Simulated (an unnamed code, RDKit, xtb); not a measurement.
# C3H5F3O: ranking a sample of isomers

Which of a sample of isomers of C3H5F3O is the most stable in the gas at 298.15 K, and what are its properties? The sample is small against all isomers, and the most stable one of this formula need not be in it.

Plan: many cheap relaxations first (GFN2-xTB), then density-functional screening, relaxation at B3LYP-D3(BJ)/def2-SVP, vibrations (at GFN2-xTB) and a final energy. The numbers are computed, not measured.

### Step 1. Possible bonding patterns

Isomers were taken from a list of plausible structures; this is a sample, not all of them. That gives 12 candidates.

| label | SMILES | spin |
| --- | --- | --- |
| c098 | OCC(F)(F)CF | singlet |
| c206 | C[C@H](O)C(F)(F)F | singlet |
| c248 | COCC(F)(F)F | singlet |
| c266 | COC(F)(F)CF | singlet |
| c470 | FCOCC(F)F | singlet |
| c479 | CC(F)(F)OCF | singlet |
| c481 | OCCC(F)(F)F | singlet |
| c595 | OC[C@H](F)C(F)F | singlet |
| c680 | O[C@H](CF)C(F)F | singlet |
| c797 | CO[C@H](F)C(F)F | singlet |
| c827 | C[C@H](F)OC(F)F | singlet |
| c863 | FCO[C@H](F)CF | singlet |

Candidates are built by distance geometry, with a force field where one applies, in up to four conformers (letters a to d).

Q: Predict the outcome of this search (final energies at CCSD(T)/def2-SVP + MP2/def2-TZVPP - MP2/def2-SVP).

| quantity | value |
| --- | --- |
| lowest structure found | C[C@H](O)C(F)(F)F, singlet |
| next finalist | OCCC(F)(F)F, singlet, 2.9 kcal/mol higher in G |
| share at equilibrium, among the finalists | 99.1 % |

The search ends on `C[C@H](O)C(F)(F)F`. The margin, 2.9 kcal/mol, is modest. r2SCAN-D4/def2-SVP, B3LYP-D3(BJ)/def2-SVP, HF/def2-SVP and MP2/def2-SVP already put its bonding pattern lowest among the structures in one piece; GFN2-xTB and HF/STO-3G favour the singlet CC(F)(F)OCF. 20 minima inside the window were never screened. The search is not exhaustive (a finite list of starts, one conformer a finalist), so a lower isomer can't be ruled out. Only 12 drawn patterns were tried, so whole families of isomers are missing, and the result ranks this sample alone.
